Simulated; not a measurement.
# OH on Cu(110): molecular dynamics, part 3 of 3

Aim: see how the atoms of the slab or sheet move when hot. The start is relaxed first. Runs: 140 steps of 0.5 fs under a Nosé-Hoover thermostat at 700 K; 230 steps of 0.5 fs under a Nosé-Hoover thermostat at 1400 K. The slab cell is 3×2, 3 layers thick, and the adsorbate is set down on it by hand.

DFT PBEsol, plane waves, PAW, scalar-relativistic, no spin polarisation. Earlier steps stand in the parts before.

## 11. Positions and forces

Positions (Å) and forces (eV/Å):

```xyz
20
Lattice="10.830 0.000 0.000 0.000 5.105 0.000 0.000 0.000 14.553" Properties=species:S:1:pos:R:3:forces:R:3 pbc="T T T" time_fs=23.0 T=1088 dE=0.5674
Cu    0.000    0.000    1.000   -1.041    0.330    0.052
Cu    3.610    0.000    1.000    0.015    0.084   -0.902
Cu    7.220    0.000    1.000    0.357    0.025    0.031
Cu    0.000    2.553    1.000   -0.984   -0.087   -0.627
Cu    3.610    2.553    1.000    0.182   -0.032   -0.191
Cu    7.220    2.553    1.000    0.182   -0.093    0.422
Cu    1.684    1.347    2.032    0.068   -0.667    0.136
Cu    5.450    1.189    2.260    0.362    0.504   -0.333
Cu    9.034    1.439    2.242   -0.098   -1.291   -0.867
Cu    1.635    3.837    1.960    1.221    0.182    0.893
Cu    5.476    3.771    2.133   -0.237   -0.057    0.260
Cu    9.068    3.776    2.252   -0.606    0.748   -0.662
Cu   -0.446    0.055    3.609    0.567    0.037   -0.193
Cu    3.590   -0.051    3.186   -0.262   -0.274    1.873
Cu    7.327   -0.023    3.379    0.102   -0.193    0.102
Cu   -0.097    2.590    3.451    0.457   -0.021    0.143
Cu    3.371    2.467    3.256    0.322   -0.120    1.460
Cu    7.505    2.436    3.654   -0.614    0.469   -0.404
O     3.221    0.966    4.837   -1.532    0.070   -1.498
H     2.212    0.811    4.809    1.539    0.387    0.304
20
Lattice="10.830 0.000 0.000 0.000 5.105 0.000 0.000 0.000 14.553" Properties=species:S:1:pos:R:3:forces:R:3 pbc="T T T" time_fs=46.0 T=873 dE=0.9668
Cu    0.000    0.000    1.000   -1.612    0.779   -0.183
Cu    3.610    0.000    1.000    0.162    0.248   -0.741
Cu    7.220    0.000    1.000    0.392    0.022    0.378
Cu    0.000    2.553    1.000   -1.388   -0.106   -0.644
Cu    3.610    2.553    1.000    0.197    0.076    0.078
Cu    7.220    2.553    1.000    0.153   -0.049    0.345
Cu    1.603    1.427    2.126   -0.036   -1.200   -0.256
Cu    5.484    1.205    2.333    0.098    0.417   -0.405
Cu    9.045    1.391    2.220   -0.098   -1.157   -0.575
Cu    1.595    3.896    1.847    2.053   -0.322    1.399
Cu    5.511    3.831    2.216   -0.311   -0.305    0.053
Cu    9.087    3.730    2.316   -0.521    0.832   -1.063
Cu   -0.499   -0.077    3.703    0.511    0.448   -0.152
Cu    3.542   -0.139    3.188   -0.129   -1.294    0.405
Cu    7.399    0.077    3.486    0.069   -0.276   -0.300
Cu   -0.145    2.465    3.571    0.304    0.119   -0.125
Cu    3.324    2.337    3.248    0.749    0.659    1.242
Cu    7.417    2.582    3.510   -0.617    0.019   -0.076
O     3.068    0.859    4.608    1.528    1.092   -0.017
H     2.304    1.036    5.132   -1.502   -0.002    0.639
20
Lattice="10.830 0.000 0.000 0.000 5.105 0.000 0.000 0.000 14.553" Properties=species:S:1:pos:R:3:forces:R:3 pbc="T T T" time_fs=69.0 T=947 dE=0.8608
Cu    0.000    0.000    1.000   -1.130    0.321   -0.081
Cu    3.610    0.000    1.000    0.434    0.495   -0.207
Cu    7.220    0.000    1.000    0.252   -0.028    0.515
Cu    0.000    2.553    1.000   -1.091    0.236   -0.324
Cu    3.610    2.553    1.000    0.219   -0.013    0.578
Cu    7.220    2.553    1.000    0.130   -0.066   -0.031
Cu    1.524    1.416    2.204    0.367   -0.983   -0.304
Cu    5.526    1.253    2.374   -0.284    0.083   -0.418
Cu    9.050    1.256    2.152    0.031    0.017   -0.149
Cu    1.705    3.932    1.840    0.749   -0.658    0.910
Cu    5.521    3.869    2.303   -0.596   -0.148   -0.389
Cu    9.065    3.745    2.297   -0.061    0.184   -0.958
Cu   -0.511   -0.176    3.784    0.413    0.496   -0.236
Cu    3.484   -0.311    3.243    0.361   -0.034    0.643
Cu    7.475    0.156    3.571   -0.138   -0.237   -0.408
Cu   -0.171    2.348    3.680   -0.235    0.233   -0.477
Cu    3.333    2.264    3.327    0.969    1.530   -0.347
Cu    7.283    2.729    3.361    0.091   -0.560    0.634
O     2.943    1.022    4.586   -1.550   -1.634    0.337
H     1.978    0.704    4.420    1.069    0.765    0.713
20
Lattice="10.830 0.000 0.000 0.000 5.105 0.000 0.000 0.000 14.553" Properties=species:S:1:pos:R:3:forces:R:3 pbc="T T T" time_fs=92.0 T=703 dE=1.3411
Cu    0.000    0.000    1.000   -0.264   -0.347   -0.031
Cu    3.610    0.000    1.000    0.730    0.691    0.263
Cu    7.220    0.000    1.000   -0.090   -0.128    0.483
Cu    0.000    2.553    1.000   -0.519    0.294    0.104
Cu    3.610    2.553    1.000    0.373   -0.240    0.681
Cu    7.220    2.553    1.000    0.110   -0.145   -0.443
Cu    1.474    1.329    2.263    0.867   -0.370    0.215
Cu    5.547    1.307    2.381   -0.548   -0.312   -0.420
Cu    9.058    1.119    2.071    0.147    0.987    0.180
Cu    1.870    3.914    1.903   -1.409   -0.944    0.093
Cu    5.479    3.899    2.358   -1.178    0.380   -0.924
Cu    9.037    3.778    2.205    0.167   -0.262   -0.358
Cu   -0.493   -0.238    3.846    0.061    0.235   -0.575
Cu    3.445   -0.487    3.349    0.071    1.647    1.223
Cu    7.542    0.217    3.624   -0.281   -0.221   -0.458
Cu   -0.213    2.249    3.753   -0.463    0.373   -0.746
Cu    3.409    2.284    3.403    0.035   -0.564    0.303
Cu    7.161    2.834    3.264    1.315   -0.834    1.528
O     2.736    0.975    4.718    1.575   -0.130   -1.105
H     1.871    1.241    5.052   -0.701   -0.111   -0.015
20
Lattice="10.830 0.000 0.000 0.000 5.105 0.000 0.000 0.000 14.553" Properties=species:S:1:pos:R:3:forces:R:3 pbc="T T T" time_fs=115.0 T=794 dE=1.2241
Cu    0.000    0.000    1.000    0.329   -0.635   -0.132
Cu    3.610    0.000    1.000    0.438    0.590    0.551
Cu    7.220    0.000    1.000   -0.456   -0.154    0.473
Cu    0.000    2.553    1.000   -0.037    0.034    0.393
Cu    3.610    2.553    1.000    0.501   -0.425    0.627
Cu    7.220    2.553    1.000   -0.024   -0.175   -0.356
Cu    1.488    1.209    2.334    0.617    0.110    0.090
Cu    5.527    1.340    2.354   -0.333   -0.272   -0.387
Cu    9.075    1.056    2.002   -0.019    1.482    0.402
Cu    1.939    3.824    1.980   -1.629   -0.569    0.075
Cu    5.353    3.952    2.346   -0.333   -0.167   -0.614
Cu    9.020    3.791    2.082    0.164   -0.520    0.203
Cu   -0.469   -0.281    3.862   -0.163    0.045   -0.840
Cu    3.413   -0.542    3.549    0.369    1.214    0.310
Cu    7.588    0.260    3.641   -0.279   -0.197   -0.536
Cu   -0.292    2.179    3.769   -0.338    0.386   -0.782
Cu    3.498    2.277    3.494   -0.124   -0.512   -0.294
Cu    7.129    2.880    3.278    0.940   -0.419    0.965
O     2.751    0.880    4.626   -0.269   -0.301    0.212
H     1.802    0.684    4.874    0.648    0.488   -0.360
```

On run 2: Against a set 1400 K the second half averages 819 K, going from 980 to 794 K over that half; 56 meV/atom has gone into potential energy, and a thermostat that acts over some 200 fs has not made it up in 115 fs. The conserved energy strays from its start by at most 0.03 meV/atom, under 0.1 % of the mean kinetic energy, which is good for a step of 0.5 fs. The farthest move is 1.08 Å against a mean nearest distance of 2.3 Å: a large displacement, and the run is too short to tell whether atoms leave their places.

## 12. Summary of results

This closing draws on all 3 parts.

```
                                     quantity                                    value
                      relaxation of the start                 13 moves, 1.737 eV lower
                                run 1: length                      140 steps of 0.5 fs
      run 1: temperature, first and last step                            700 and 232 K
              run 1: temperature, second half            mean 227 K, from 210 to 291 K
         run 1: potential energy, second half  +43 meV/atom from this run's first step
run 1: largest change of the conserved energy                            0.02 meV/atom
 run 1: mean square displacement, second half            Cu 0.044, H 0.029, O 0.008 Å²
                                run 2: length                      230 steps of 0.5 fs
      run 2: temperature, first and last step                           1400 and 794 K
              run 2: temperature, second half            mean 819 K, from 620 to 980 K
         run 2: potential energy, second half  +56 meV/atom from this run's first step
run 2: largest change of the conserved energy                            0.03 meV/atom
 run 2: mean square displacement, second half            H 0.735, O 0.371, Cu 0.202 Å²
```

In words: Mean temperatures of the second halves: 227 K, 819 K. In the last run: the farthest move is 1.08 Å against a mean nearest distance of 2.3 Å: a large displacement, and the run is too short to tell whether atoms leave their places. A run of 115 fs with 20 atoms shows the motion but fixes no equilibrium value. The nuclei move classically, without zero-point motion, which matters most for hydrogen. The cell holds an odd number of electrons and spin is off, so an unpaired electron is smeared over both spins. Accuracy level and mesh were kept low to afford the steps.

Wall times with 20 atoms in the input: PBEsol relaxation, 2.6 min; PBEsol dynamics run (2 runs), 16 to 26 min each. They ran on 2 threads of Intel Xeon Platinum 8488C (Sapphire Rapids). Launch command: `dft run input.yaml --threads 2 --pin off --max-ram 5120MiB --backend cpu --events-out ev --progress --plain --runs-dir out`. This isn't a like-for-like benchmark. The hosts were shared, and the program was a development build.
